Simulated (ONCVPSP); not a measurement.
# Pseudopotential generation for Pr: ONCV, PBE

Aim: build the potential from the settings below, then test how well it stands in for the atom: other configurations, scattering, ghost states and the plane-wave cutoff that it needs.

The numbers are computed with ONCVPSP 4.0.1 (PBE, scalar-relativistic, spin-unpolarised reference atom).

## 1. Settings

Typed settings, in words:

```json
{"element": "praseodymium (Pr, Z = 59)", "type": "optimised norm-conserving Vanderbilt (ONCV)", "frozen core": "[Kr]", "valence charge": "23", "reference configuration": "4d10 4f3 5s2 5p6 6s1.75 (charge +0.25)", "partial waves": "5s+6s: rc 2.30 bohr, ncon 3, nbas 8, qcut 6.7 1/bohr, 2 projectors; 5p: rc 2.10 bohr, ncon 5, nbas 8, qcut 5 1/bohr, 2 projectors, debl 2.9 Ha; 4d: rc 1.20 bohr, ncon 4, nbas 9, qcut 14 1/bohr, 2 projectors, debl 3.6 Ha; 4f: rc 0.90 bohr, ncon 4, nbas 9, qcut 12.1 1/bohr, local", "local potential": "the f channel", "core correction": "Teter function, fcfact 3.75, rcfact 1.75"}
```

The nodes and maxima of the atom's own shells, from an earlier all-electron run, set the scale for the radii.

All-electron outer shells of the reference configuration (PBE, scalar-relativistic, ld1.x):

```
shell  level (eV)  outermost node (bohr)  outermost maximum (bohr)
   4d     -111.83                   0.30                      0.64
   5s      -40.38                   0.74                      1.35
   5p      -22.83                   0.79                      1.53
   6s       -4.56                   1.81                      3.80
   5d       -3.26                   0.91                      2.25
   4f       -2.58                      –                      0.69
   6p       -2.17                   2.17                      4.94
```

## 2. Generating the potential

Contents of Pr.dat:

```
# ATOM AND REFERENCE CONFIGURATION
# atsym  z   nc   nv     iexc    psfile
  Pr 59.00    8    5        4      upf
#
#   n    l    f
    1    0    2.00
    2    0    2.00
    2    1    6.00
    3    0    2.00
    3    1    6.00
    3    2   10.00
    4    0    2.00
    4    1    6.00
    4    2   10.00
    4    3    3.00
    5    0    2.00
    5    1    6.00
    6    0    1.75
#
# PSEUDOPOTENTIAL AND OPTIMIZATION
# lmax
    3
#
#   l,   rc,      ep,       ncon, nbas, qcut
    0    2.30    0.00    3    8    6.70
    1    2.10    0.00    5    8    5.00
    2    1.20    0.00    4    9   14.00
    3    0.90    0.00    4    9   12.10
#
# LOCAL POTENTIAL
# lloc, lpopt,  rc(5),   dvloc0
    3    5    0.90    0.00
#
# VANDERBILT-KLEINMAN-BYLANDER PROJECTORs
# l, nproj, debl
    0    2    2.00
    1    2    2.90
    2    2    3.60
    3    0    2.60
#
# MODEL CORE CHARGE
# icmod, fcfact, rcfact
    3    3.75    1.75
#
# LOG DERIVATIVE ANALYSIS
# epsh1, epsh2, depsh
   -6.00    5.00    0.04
#
# OUTPUT GRID
# rlmax, drl
    6.00    0.01
#
# TEST CONFIGURATIONS
# ncnf
    4
# nvcnf
#   n    l    f
    5
    4    2   10.00
    4    3    3.00
    5    0    2.00
    5    1    6.00
    6    0    2.00
#
    5
    4    2   10.00
    4    3    3.00
    5    0    2.00
    5    1    6.00
    6    0    1.00
#
    5
    4    2   10.00
    4    3    3.00
    5    0    2.00
    5    1    6.00
    6    0    0.00
#
    6
    4    2   10.00
    4    3    3.00
    5    0    2.00
    5    1    6.00
    6    0    0.00
    6    1    2.00
#
```

Launch:

```sh
$ oncvpsp.x < Pr.dat > Pr.out
```

The output, Pr.out (without the consistency checks and plot data):

```text
ONCVPSP  (Optimized Norm-Conservinng Vanderbilt PSeudopotential)
scalar-relativistic version 4.0.1

#   n    l    f        energy (Ha)
    1    0    2.00    -1.5368168E+03
    2    0    2.00    -2.4727565E+02
    2    1    6.00    -2.2124949E+02
    3    0    2.00    -5.3385801E+01
    3    1    6.00    -4.5143913E+01
    3    2   10.00    -3.3578306E+01
    4    0    2.00    -1.0650533E+01
    4    1    6.00    -7.9585112E+00
    4    2   10.00    -4.1098461E+00
    4    3    3.00    -9.4986298E-02
    5    0    2.00    -1.4839564E+00
    5    1    6.00    -8.3887837E-01
    6    0    1.75    -1.6760433E-01

Reference configufation results
  iterations    32
  all-electron total energy (Ha)   -9.23729396D+03

Begin loop to  construct optimized pseudo wave functions
and semi-local pseudopoentials for all angular momenta

Calculating optimized projector #   1

 for l=   0

    Fraction of norm inside rc  0.930728
    Optimizing pswf for qcut=   6.70 a_B^-1,  ecut=  22.44 Ha
    Residual kinetic energy error=  1.34D-08 Ha

    Energy error per electron        Cutoff
         Ha          eV             Ha
         0.01000     0.27211        9.73
         0.00100     0.02721       12.90
         0.00010     0.00272       15.42
         0.00001     0.00027       17.63

Calculating optimized projector #   2

 for l=   0

    Fraction of norm inside rc  0.054216
    Optimizing pswf for qcut=   6.70 a_B^-1,  ecut=  22.44 Ha
    Residual kinetic energy error=  1.62D-09 Ha

    Energy error per electron        Cutoff
         Ha          eV             Ha
         0.01000     0.27211        7.04
         0.00100     0.02721       10.98
         0.00010     0.00272       14.07
         0.00001     0.00027       16.47

   Wellstate for l =  1  n =  7
     eigenvalue =   2.0611
     asymptotic potential =   2.5611
     half-point radius =  3.6211

Calculating optimized projector #   1

 for l=   1

    Fraction of norm inside rc  0.745257
    Optimizing pswf for qcut=   5.00 a_B^-1,  ecut=  12.52 Ha
    Residual kinetic energy error=  1.01D-03 Ha

    Energy error per electron        Cutoff
         Ha          eV             Ha
         0.01000     0.27211        8.14
         0.00100     0.02721       12.57
         0.00010     0.00272       37.92
         0.00001     0.00027       45.58

Calculating optimized projector #   2

 for l=   1

    Fraction of norm inside rc  0.130714
    Optimizing pswf for qcut=   5.00 a_B^-1,  ecut=  12.52 Ha
    Residual kinetic energy error=  2.86D-03 Ha

    Energy error per electron        Cutoff
         Ha          eV             Ha
         0.01000     0.27211        9.82
         0.00100     0.02721       16.92
         0.00010     0.00272       43.44
         0.00001     0.00027       52.88

WARNING wellstate: negative energy specified for n= 5 l=  2
WARNING scattering state with energy  0.25000000
WARNING will be used for the first projector

   Wellstate for l =  2  n =  6
     eigenvalue =   0.2500
     asymptotic potential =   0.7500
     half-point radius =  7.8874

Calculating optimized projector #   1

 for l=   2

    Fraction of norm inside rc  0.940430
    Optimizing pswf for qcut=  14.01 a_B^-1,  ecut=  98.12 Ha
    Residual kinetic energy error=  2.65D-07 Ha

    Energy error per electron        Cutoff
         Ha          eV             Ha
         0.01000     0.27211       59.58
         0.00100     0.02721       71.09
         0.00010     0.00272       80.32
         0.00001     0.00027       87.73

Calculating optimized projector #   2

 for l=   2

    Fraction of norm inside rc  0.018413
    Optimizing pswf for qcut=  14.01 a_B^-1,  ecut=  98.12 Ha
    Residual kinetic energy error=  5.45D-08 Ha

    Energy error per electron        Cutoff
         Ha          eV             Ha
         0.01000     0.27211       42.32
         0.00100     0.02721       58.04
         0.00010     0.00272       70.89
         0.00001     0.00027       81.16

Calculating optimized projector #   1

 for l=   3

    Fraction of norm inside rc  0.438812
    Optimizing pswf for qcut=  12.12 a_B^-1,  ecut=  73.45 Ha
    Residual kinetic energy error=  5.02D-02 Ha

    Energy error per electron        Cutoff
         Ha          eV             Ha
         0.01000     0.27211      199.18
         0.00100     0.02721      421.16
         0.00010     0.00272      634.02

Construct Vanderbilt / Kleinmman-Bylander projectors

B matrix Hermiticity error, ll=   0
   1   2    8.8533E-05

  Orthonormal projector coefficients  1.8990E+01  2.9305E+00

B matrix Hermiticity error, ll=   1
   1   2   -2.8206E-04

  Orthonormal projector coefficients  1.9126E+01  1.4840E+00

B matrix Hermiticity error, ll=   2
   1   2   -5.1544E-04

  Orthonormal projector coefficients -1.0935E+01  1.0007E+01

Model core correction analysis
  based on d2Exc/dn_idn_j

d2excae - all-electron derivatives

   -3.041805D-02   -1.871397D-02   -6.611070D-03   -4.027611D-03
   -6.071190D-04
   -1.871406D-02   -1.650004D-02   -1.361688D-02   -1.094216D-02
   -2.315960D-03
   -6.610949D-03   -1.361654D-02   -2.571041D-02   -2.239556D-02
   -1.710077D-03
   -4.027566D-03   -1.094182D-02   -2.239551D-02   -2.266806D-02
   -2.899099D-03
   -6.071206D-04   -2.315228D-03   -1.709353D-03   -2.897534D-03
   -2.772362D-02

d2excps - pseudofunction derivatives with no core correction

   -4.647644D-02   -2.853323D-02   -8.964617D-03   -4.923146D-03
   -8.530798D-04
   -2.853365D-02   -2.234185D-02   -1.534718D-02   -1.197210D-02
   -2.477365D-03
   -8.964568D-03   -1.534686D-02   -2.534865D-02   -2.231619D-02
   -1.708530D-03
   -4.923151D-03   -1.197179D-02   -2.231614D-02   -2.268550D-02
   -2.913445D-03
   -8.530914D-04   -2.476637D-03   -1.707810D-03   -2.911881D-03
   -2.772200D-02

rms 2nd derivative error    4.498669E-03

rmatch, rhocmatch    0.5556   61.7905

Teter function model core charge with specified parameters

d2excps - pseudofunction derivatives with core correction

   -2.812404D-02   -1.857639D-02   -7.403756D-03   -4.208953D-03
   -6.737839D-04
   -1.857644D-02   -1.639926D-02   -1.410828D-02   -1.139675D-02
   -2.338338D-03
   -7.403677D-03   -1.410801D-02   -2.457478D-02   -2.195428D-02
   -1.625106D-03
   -4.208929D-03   -1.139645D-02   -2.195416D-02   -2.252585D-02
   -2.872824D-03
   -6.737868D-04   -2.337604D-03   -1.624373D-03   -2.871257D-03
   -2.771293D-02

rms 2nd derivative error    6.084279E-04

Pseudoatom total energy -232.396396

Diagnostic tests using Vanderbilt-Kleinman-Bylander pseudopotentials
  1 or more projectors used as specified by nproj input data

   l    rcore       rmatch      e in        delta e   norm test  slope test

   0   2.3072447   2.3772977  -1.4839564   0.0000004   1.0001139   1.0001111
   0   2.3072447   2.3772977  -0.1676043   0.0000015   1.0000266   1.0000188

   1   2.1092300   2.1732708  -0.8388784  -0.0000030   1.0000655   1.0000752
   1   2.1092300   2.1732708   2.0611216   0.0000466   1.0002474   1.0002474

   2   1.2020257   1.2385218  -4.1098461  -0.0000256   1.0003922   1.0004147
   2   1.2020257   1.2385218   0.2500000   0.0001000   1.0004014   1.0004014

   3   0.9020086   0.9293956  -0.0949863   0.0001493   1.0000726   0.9998225

 Testing for bound ghosts
   n   l    E NL Schr. Eq   E Basis Diag.   E Cutoff

       0                      -57.786552     49.64  WARNING - GHOST(-)
       0                       -5.294100     49.64  WARNING - GHOST(-)
   1   0       -1.483956       -1.477581     49.64
   2   0       -0.167603       -0.136812     49.64

       1                      -10.351527     68.09  WARNING - GHOST(-)
   2   1       -0.838881       -0.835290     68.09

   3   2       -4.109872       -4.103579    308.23

 Testing for highly-localized positive-energy ghosts
       l    <radius>/rc     E Basis Diag.   E Cutoff

Test configuration 0

   n   l     f        eae           eps        diff
   1   0  2.0000-1536.81683026
   2   0  2.0000 -247.27564713
   2   1  6.0000 -221.24949301
   3   0  2.0000  -53.38580097
   3   1  6.0000  -45.14391341
   3   2 10.0000  -33.57830591
   4   0  2.0000  -10.65053285
   4   1  6.0000   -7.95851118
   4   2 10.0000   -4.10984611   -4.10987167   -2.56D-05
   4   3  3.0000   -0.09498630   -0.09483699    1.49D-04
   5   0  2.0000   -1.48395643   -1.48395600    4.32D-07
   5   1  6.0000   -0.83887837   -0.83888140   -3.03D-06
   6   0  1.7500   -0.16760433   -0.16760280    1.54D-06

    Total energies and differences
      AE_ref= -9.23729396D+03  AE_tst= -9.23729396D+03  dif=  0.00D+00
      PS_ref= -2.32396396D+02  PS_tst= -2.32396396D+02  dif= -1.17D-12
      PSP excitation error=  1.17D-12

Test configuration 1

   n   l     f        eae           eps        diff
   1   0  2.0000-1536.76774690
   2   0  2.0000 -247.22674078
   2   1  6.0000 -221.20054891
   3   0  2.0000  -53.33722311
   3   1  6.0000  -45.09532760
   3   2 10.0000  -33.52968810
   4   0  2.0000  -10.60181603
   4   1  6.0000   -7.90974107
   4   2 10.0000   -4.06098225   -4.06107185   -8.96D-05
   4   3  3.0000   -0.04596649   -0.04583384    1.33D-04
   5   0  2.0000   -1.43421894   -1.43421334    5.60D-06
   5   1  6.0000   -0.78911608   -0.78910395    1.21D-05
   6   0  2.0000   -0.12722696   -0.12722616    8.00D-07

    Total energies and differences
      AE_ref= -9.23729396D+03  AE_tst= -9.23733116D+03  dif= -3.72D-02
      PS_ref= -2.32396396D+02  PS_tst= -2.32433243D+02  dif= -3.68D-02
      PSP excitation error= -3.48D-04

Test configuration 2

   n   l     f        eae           eps        diff
   1   0  2.0000-1536.98136812
   2   0  2.0000 -247.43930077
   2   1  6.0000 -221.41326339
   3   0  2.0000  -53.54830263
   3   1  6.0000  -45.30643902
   3   2 10.0000  -33.74093848
   4   0  2.0000  -10.81340060
   4   1  6.0000   -8.12153703
   4   2 10.0000   -4.27314054   -4.27299421    1.46D-04
   4   3  3.0000   -0.25833118   -0.25815216    1.79D-04
   5   0  2.0000   -1.64948049   -1.64950622   -2.57D-05
   5   1  6.0000   -1.00395780   -1.00400496   -4.72D-05
   6   0  1.0000   -0.29698173   -0.29697820    3.53D-06

    Total energies and differences
      AE_ref= -9.23729396D+03  AE_tst= -9.23712024D+03  dif=  1.74D-01
      PS_ref= -2.32396396D+02  PS_tst= -2.32222866D+02  dif=  1.74D-01
      PSP excitation error=  1.90D-04

Test configuration 3

   n   l     f        eae           eps        diff
   1   0  2.0000-1537.23512371
   2   0  2.0000 -247.69144818
   2   1  6.0000 -221.66558843
   3   0  2.0000  -53.79855683
   3   1  6.0000  -45.55672942
   3   2 10.0000  -33.99140579
   4   0  2.0000  -11.06404509
   4   1  6.0000   -8.37239206
   4   2 10.0000   -4.52433083   -4.52403388    2.97D-04
   4   3  3.0000   -0.50858180   -0.50843549    1.46D-04
   5   0  2.0000   -1.90246434   -1.90255750   -9.32D-05
   5   1  6.0000   -1.25471315   -1.25482195   -1.09D-04

    Total energies and differences
      AE_ref= -9.23729396D+03  AE_tst= -9.23672974D+03  dif=  5.64D-01
      PS_ref= -2.32396396D+02  PS_tst= -2.31832279D+02  dif=  5.64D-01
      PSP excitation error=  9.88D-05

Test configuration 4

   n   l     f        eae           eps        diff
   1   0  2.0000-1536.84870605
   2   0  2.0000 -247.30681851
   2   1  6.0000 -221.28070900
   3   0  2.0000  -53.41598066
   3   1  6.0000  -45.17410894
   3   2 10.0000  -33.60861713
   4   0  2.0000  -10.68131262
   4   1  6.0000   -7.98945600
   4   2 10.0000   -4.14108165   -4.14131686   -2.35D-04
   4   3  3.0000   -0.12617397   -0.12618198   -8.01D-06
   5   0  2.0000   -1.51818557   -1.51812928    5.63D-05
   5   1  6.0000   -0.87188842   -0.87183156    5.69D-05
   6   1  2.0000   -0.08146739   -0.08146662    7.78D-07

    Total energies and differences
      AE_ref= -9.23729396D+03  AE_tst= -9.23716005D+03  dif=  1.34D-01
      PS_ref= -2.32396396D+02  PS_tst= -2.32262663D+02  dif=  1.34D-01
      PSP excitation error=  1.81D-04
```

It took 4.7 s on 1 thread of Intel Xeon 6975P-C, shared host.

The projector energies used in the d channel were -4.110, 0.250 Ha; the program set a typed value aside.

Partial waves on a coarse radial grid (AE all-electron, PS pseudo):

```csv
r (bohr),5s AE,5s PS
0.115,-0.0150,0.0155
0.230,0.3142,0.0437
0.345,-0.1715,0.0959
0.460,-0.4995,0.1775
0.575,-0.4368,0.2868
0.690,-0.1423,0.4157
0.805,0.2085,0.5521
0.920,0.5158,0.6821
1.035,0.7415,0.7927
1.150,0.8827,0.8742
1.265,0.9516,0.9212
1.380,0.9644,0.9333
1.495,0.9370,0.9137
1.610,0.8831,0.8689
1.725,0.8134,0.8062
1.840,0.7360,0.7331
1.955,0.6567,0.6558
2.070,0.5795,0.5793
2.185,0.5067,0.5066
2.300,0.4397,0.4397
2.415,0.3793,0.3792
2.530,0.3255,0.3254
2.645,0.2781,0.2780
2.760,0.2367,0.2367
2.875,0.2009,0.2008
2.990,0.1700,0.1700
```

Densities times 4π (e/bohr³); a dash where the program caps the true core:

```csv
r (bohr),pseudo valence,true core,model core
0.115,1.064,–,221.7
0.345,37.15,311.1,154.9
0.575,60.21,56.87,73.58
0.805,27.54,15.37,22.23
1.035,10.69,2.723,3.64
1.265,5.612,0.4125,0.1965
1.495,3.536,0.05891,0.001038
1.725,2.183,0.008207,0.002942
1.955,1.271,0.001137,3.717e-06
2.185,0.7227,0.0001575,0.0001921
2.415,0.4143,2.194e-05,8.185e-07
2.645,0.2464,3.065e-06,2.287e-05
2.875,0.1557,4.224e-07,7.345e-07
```

## 3. The configuration tests of the same run

4 tests are set aside: for configurations with 4f electrons this program's all-electron energy can differ from that of ld1.x by tens of meV, so the printed difference can't be read as the potential's error alone.

## 4. Scattering by logarithmic derivatives

Taken from the files of the generation run. The phase is arctan(r·R′/R) of the radial function R, unwrapped, with energies in Ha. A pole is an energy at which the radial function vanishes at the test radius. The pseudo phase is shifted by a multiple of π to meet the all-electron one at the reference energy. Levels narrower than the energy grid can be missing from the poles. The last column is the largest difference on the grid between −0.5 and +0.5 Ha.

```tsv
channel	radius (bohr)	reference (Ha)	poles AE	poles PS	window around the reference with phases within 0.05 rad (Ha)	largest difference near zero (rad)
s	2.34	-0.17	-1.20, 3.70	-5.32, -1.20, 3.67	above -5.3	0.000
p	2.13	-0.84	-0.01	-0.01	the whole range	0.000
d	1.22	-4.11	-3.33	-3.33	the whole range	0.000
f	0.91	-0.09	3.86	4.79	-1.9 to 4.0	0.003
```

Phases (rad) along the scan:

```csv
E (Ha),f AE,f PS,s AE,s PS
-5.96,1.050,1.088,1.413,4.555
-5.40,1.000,1.042,1.401,4.542
-4.84,0.938,0.985,1.386,1.386
-4.28,0.857,0.908,1.366,1.366
-3.72,0.747,0.804,1.338,1.338
-3.16,0.595,0.657,1.293,1.293
-2.60,0.380,0.444,1.201,1.201
-2.04,0.088,0.143,0.829,0.829
-1.48,-0.261,-0.229,-1.331,-1.331
-0.92,-0.599,-0.589,-1.683,-1.683
-0.36,-0.868,-0.867,-1.851,-1.851
0.20,-1.063,-1.062,-2.137,-2.137
0.76,-1.204,-1.198,-3.164,-3.165
1.32,-1.307,-1.296,-4.210,-4.211
1.88,-1.387,-1.368,-4.481,-4.482
2.44,-1.450,-1.424,-4.591,-4.593
3.00,-1.503,-1.469,-4.655,-4.657
3.56,-1.548,-1.507,-4.702,-4.704
4.12,-1.589,-1.538,-4.742,-4.747
4.68,-1.627,-1.566,-4.785,-4.793
```

## 5. Convergence and ghost test

From the same output: the cutoffs (Ha) at which the residual kinetic energy of the hardest occupied pseudo-wave falls to 1 and 0.1 mHa per electron are 421 Ha and 634 Ha.

The program's own ghost test: GHOST(-) flagged for s at -1572.5 eV, s at -144.1 eV, p at -281.7 eV; no localised positive-energy state flagged.

Cutoff (Ha) at which the first wave of each channel reaches a given error (Ha per electron):

```csv
error,s,p,d,f
1.0e-02,9.7,8.1,59.6,199.2
3.2e-03,11.3,10.5,65.6,384.2
1.0e-03,12.9,12.6,71.1,421.2
3.2e-04,14.2,24.9,76.1,452.0
1.0e-04,15.4,37.9,80.3,634.0
```

## 6. Outcome

```
                                                quantity                                               value
  cutoffs for 1 and 0.1 mHa per electron, occupied waves                                   421 Ha and 634 Ha
                                            bound ghosts  s at -1572.45 eV, s at -144.06 eV, p at -281.68 eV
                                          GHOST(+) flags                                  none at low energy
largest phase difference near zero energy, channels read                                           0.003 rad
 rms error of d²Exc/dn², without and with the model core                                   4.50 and 0.61 mHa
                 projector energies reset by the program                                 d: -4.110, 0.250 Ha
```

**Reading.** A bound ghost (s, p) makes it unfit for use: electrons can fall into a state that the atom doesn't have. It counts as very hard, with 421 Ha needed at the looser tolerance. At the looser tolerance the 4f wave is the slowest; 4d needs 71 Ha. Near zero energy the phases of the channels with partial waves agree within 0.003 rad. The pseudo curves have a pole with no partner nearby in the atom's: s at -5.32 Ha. These are tests on the free atom; a crystal test is still owed.
